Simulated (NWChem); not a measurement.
```csv
,SMILES,formula,geometry optimised at
A,O=C1CCCC1,C5H8O,PBE0/def2-SVP
B,CCOCC,C4H10O,PBE-D3(BJ)/def2-SVP
C,C1CCOC1,C4H8O,PBE0/def2-SVP
D,C=CCC,C4H8,PBE0/def2-SVP
```

### Question
Rank by dipole moment, lowest first, as NWChem gives it at B3LYP/6-311++G**. Flexible species stand in one conformer each, which need not be the lowest.

### Answer
D (0.42 D), B (1.30 D), C (1.91 D), A (3.26 D)
